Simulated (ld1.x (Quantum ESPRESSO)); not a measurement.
**Fr: generating and testing a TM potential**

Do these settings give a usable potential? It is generated, then checked for transferability, scattering, ghosts and hardness.

The numbers are computed with ld1.x (Quantum ESPRESSO) 7.5 (LDA (PW92), scalar-relativistic, spin-unpolarised reference atom).

## (1) Starting point

Typed settings, in words:

```json
{
 "element": "francium (Fr, Z = 87)",
 "type": "norm-conserving Troullier–Martins (Kleinman–Bylander form)",
 "frozen core": "[Rn]",
 "valence charge": "1",
 "reference configuration": "6d0 7s1 7p0",
 "partial waves": "7s (bound): rc 3.85 bohr; 7p (bound, empty): rc 2.45 bohr; 6d (bound, empty): rc 4.20 bohr",
 "local potential": "all-electron potential smoothed inside 3.80 bohr (lloc = -1)",
 "core correction": "a·sin(br)/r model core inside 2.50 bohr"
}
```

The nodes and maxima of the atom's own shells, from an earlier all-electron run, set the scale for the radii.

All-electron outer shells of the reference configuration (LDA (PW92), scalar-relativistic, ld1.x):

```tsv
shell	level (eV)	outermost node (bohr)	outermost maximum (bohr)
6s	-28.70	0.88	1.58
6p	-12.34	1.01	1.93
7s	-2.33	2.12	4.52
7p	-0.65	2.80	6.83
6d	-0.31	1.29	4.36
```

## (2) Generating the potential

Fr.in

```
 &input
   title='Fr', zed=87., rel=1, dft='PW', iswitch=3,
   config='[Rn] 6d0 7s1 7p0',
   nld=3, rlderiv=4.55, eminld=-2.0, emaxld=5.0, deld=0.02
 /
 &inputp
   pseudotype=2, tm=.true., lloc=-1, rcloc=3.80,
   nlcc=.true., rcore=2.50,
   file_pseudopw='Fr.UPF', file_wfcaegen='ae.wfc', file_wfcncgen='nc.wfc', file_beta='beta', file_chi='chi'
 /
3
7S  1  0   1.00   0.00  3.85  3.85  0.0
7P  2  1   0.00   0.00  2.45  2.45  0.0
6D  3  2   0.00   0.00  4.20  4.20  0.0
 &test
   configts(1)='6d0 7s1 7p0'
 /
```

Started as:

```sh
$ ld1.x < Fr.in > Fr.out
```

The output, Fr.out (without the banner and most projector matrices):

```text
     Program LD1 v.7.5
     --------------------------- All-electron run ----------------------------

     Fr
     scalar relativistic calculation

     atomic number is 87.00
     dft =PW   lsd =0 sic =0 latt =0  beta=0.20 tr2=1.0E-14
     Exchange-correlation= PW
                           (   1   4   0   0   0   0   0)
     mesh =1287 r(mesh) = 100.39294 a.u. xmin = -7.00 dx = 0.01250
     1 Ry =  13.60569312 eV, c = 137.03599908

     n l     nl                  e(Ry)          e(Ha)          e(eV)
     1 0     1S 1( 2.00)     -7448.5818     -3724.2909   -101343.1186
     2 0     2S 1( 2.00)     -1362.7157      -681.3578    -18540.6910
     2 1     2P 1( 6.00)     -1151.8497      -575.9249    -15671.7142
     3 0     3S 1( 2.00)      -336.1145      -168.0573     -4573.0709
     3 1     3P 1( 6.00)      -276.7215      -138.3608     -3764.9879
     4 0     4S 1( 2.00)       -81.2560       -40.6280     -1105.5436
     4 1     4P 1( 6.00)       -61.8211       -30.9106      -841.1194
     3 2     3D 1(10.00)      -220.7824      -110.3912     -3003.8977
     5 0     5S 1( 2.00)       -16.3113        -8.1557      -221.9266
     5 1     5P 1( 6.00)       -10.5519        -5.2760      -143.5660
     4 2     4D 1(10.00)       -40.8027       -20.4014      -555.1496
     6 0     6S 1( 2.00)        -2.1093        -1.0547       -28.6985
     5 2     5D 1(10.00)        -4.2410        -2.1205       -57.7022
     4 3     4F 1(14.00)       -17.9698        -8.9849      -244.4919
     6 1     6P 1( 6.00)        -0.9069        -0.4535       -12.3393
     6 2     6D 1( 0.00)        -0.0229        -0.0115        -0.3116
     7 0     7S 1( 1.00)        -0.1715        -0.0858        -2.3338
     7 1     7P 1( 0.00)        -0.0478        -0.0239        -0.6510

     final scf error:  2.9E-15 reached in  26 iterations

     Etot =  -48492.183785 Ry,  -24246.091892 Ha, -659769.771441 eV

     Ekin =   55862.108186 Ry,   27931.054093 Ha,  760042.701182 eV
     Encl = -121872.727039 Ry,  -60936.363519 Ha,-1658162.924153 eV
     Eh   =   18349.330769 Ry,    9174.665384 Ha,  249655.363451 eV
     Exc  =    -830.895701 Ry,    -415.447850 Ha,  -11304.911921 eV

     normalization and overlap integrals

     s(1S/1S) =  1.000000  <r> =   0.0148  <r2> =    0.0003  r(max) =   0.0090
     s(2S/2S) =  1.000000  <r> =   0.0622  <r2> =    0.0046  r(max) =   0.0528
     s(2P/2P) =  1.000000  <r> =   0.0572  <r2> =    0.0040  r(max) =   0.0443
     s(3S/3S) =  1.000000  <r> =   0.1605  <r2> =    0.0295  r(max) =   0.1491
     s(3P/3P) =  1.000000  <r> =   0.1636  <r2> =    0.0311  r(max) =   0.1491
     s(4S/4S) =  1.000000  <r> =   0.3503  <r2> =    0.1384  r(max) =   0.3317
     s(4P/4P) =  1.000000  <r> =   0.3754  <r2> =    0.1600  r(max) =   0.3531
     s(3D/3D) =  1.000000  <r> =   0.1484  <r2> =    0.0258  r(max) =   0.1220
     s(5S/5S) =  1.000000  <r> =   0.7491  <r2> =    0.6277  r(max) =   0.7023
     s(5P/5P) =  1.000000  <r> =   0.8474  <r2> =    0.8070  r(max) =   0.7859
     s(4D/4D) =  1.000000  <r> =   0.3916  <r2> =    0.1766  r(max) =   0.3576
     s(6S/6S) =  1.000000  <r> =   1.7576  <r2> =    3.4661  r(max) =   1.5826
     s(5D/5D) =  1.000000  <r> =   1.0348  <r2> =    1.2230  r(max) =   0.9131
     s(4F/4F) =  1.000000  <r> =   0.3972  <r2> =    0.1864  r(max) =   0.3156
     s(6P/6P) =  1.000000  <r> =   2.2600  <r2> =    5.8089  r(max) =   1.9330
     s(6D/6D) =  1.000000  <r> =   6.5870  <r2> =   54.9949  r(max) =   4.3562
     s(7S/7S) =  1.000000  <r> =   5.3855  <r2> =   33.0139  r(max) =   4.5226
     s(7P/7P) =  1.000000  <r> =   8.1979  <r2> =   76.9544  r(max) =   6.8318

     ------------------------ End of All-electron run ------------------------

     --------------------- Generating NC pseudopotential ---------------------

      Generating local potential from pseudized AE potential:
      Matching radius rcloc =   3.8000

      Local pseudo, rcloc= 3.797 Estimated cut-off energy=     1.71 Ry

      Computing core charge for nlcc:

       r > 2.51 : true rho core
       r < 2.51 : rho core = a sin(br)/r    a=   2.29  b=   1.02

      Integrated core pseudo-charge :   8.09

      Wfc   7S  rcut= 3.893  Using Troullier-Martins method

      Wfc   7P  rcut= 2.421  Using Troullier-Martins method

      Wfc   6D  rcut= 4.196  Using Troullier-Martins method

     ------------------- End of pseudopotential generation -------------------

     [... the all-electron block is printed once more ...]


     Computing logarithmic derivative in   4.55107

       Warning: n=2, l=1 expected 0 nodes, found 1
       Setting wfc to zero for this iteration
       (This warning will only be printed once per wavefunction)

     Computing logarithmic derivative in   4.55107
     Computing the partial wave expansion
     R is outside the sphere for l=    0 j= 0.00
     R is outside the sphere for l=    1 j= 0.00
     R is outside the sphere for l=    2 j= 0.00

     ---------------------- Testing the pseudopotential ----------------------

     Fr
     scalar relativistic calculation

     atomic number is 87.00   valence charge is  1.00
     dft =PW   lsd =0 sic =0 latt =0  beta=0.20 tr2=1.0E-14
     mesh =1287 r(mesh) = 100.39294 xmin = -7.00 dx = 0.01250

     n l     nl             e AE (Ry)        e PS (Ry)    De AE-PS (Ry)
     3 2     6D   1( 0.00)       -0.02290       -0.02290       -0.00000
     1 0     7S   1( 1.00)       -0.17153       -0.17153        0.00000
     2 1     7P   1( 0.00)       -0.04785       -0.04785        0.00000

     eps = 3.9E-17  iter =  3

     Etot =  -48492.183785 Ry,  -24246.091892 Ha, -659769.771441 eV
     Etotps =    -5.902967 Ry,      -2.951484 Ha,     -80.313959 eV

     Ekin =       0.095264 Ry,       0.047632 Ha,       1.296136 eV
     Encl =      -0.437851 Ry,      -0.218925 Ha,      -5.957264 eV
     Ehrt =       0.167277 Ry,       0.083638 Ha,       2.275914 eV
     Ecxc =      -5.851472 Ry,      -2.925736 Ha,     -79.613332 eV
     (Ecc =      -5.591900 Ry,      -2.795950 Ha,     -76.081679 eV)
     Epseu=       0.123815 Ry,       0.061907 Ha,       1.684588 eV

     ---------------------- End of pseudopotential test ----------------------
```

Run time: 1.5 s. Hardware: 1 thread of Neoverse-V2, shared host. This counts the later configuration tests of the new file too.

All-electron and pseudo partial waves u(r) = r·R(r), from the program's wave files:

```tsv
r (bohr)	7s AE	7s PS	6d AE	6d PS
0.210	-0.0502	0.0093	0.0411	0.0005
0.420	0.0311	0.0190	0.0264	0.0041
0.630	0.1332	0.0295	-0.0962	0.0134
0.840	0.0150	0.0412	-0.1255	0.0300
1.050	-0.1304	0.0545	-0.0820	0.0545
1.260	-0.2098	0.0699	-0.0097	0.0861
1.470	-0.2160	0.0881	0.0656	0.1230
1.680	-0.1701	0.1095	0.1333	0.1626
1.890	-0.0946	0.1347	0.1901	0.2023
2.100	-0.0067	0.1642	0.2360	0.2394
2.310	0.0822	0.1981	0.2722	0.2722
2.520	0.1654	0.2360	0.3004	0.2996
2.730	0.2393	0.2771	0.3221	0.3215
2.940	0.3025	0.3194	0.3385	0.3383
3.150	0.3548	0.3607	0.3507	0.3507
3.360	0.3967	0.3980	0.3596	0.3597
3.570	0.4290	0.4291	0.3659	0.3659
3.780	0.4528	0.4528	0.3701	0.3701
3.990	0.4692	0.4692	0.3728	0.3728
4.200	0.4793	0.4793	0.3740	0.3740
4.410	0.4839	0.4839	0.3743	0.3743
4.620	0.4839	0.4839	0.3736	0.3736
4.830	0.4800	0.4800	0.3721	0.3721
5.040	0.4730	0.4730	0.3700	0.3700
5.250	0.4634	0.4634	0.3672	0.3672
5.460	0.4517	0.4517	0.3639	0.3639
```

[end of part 1 of 2]
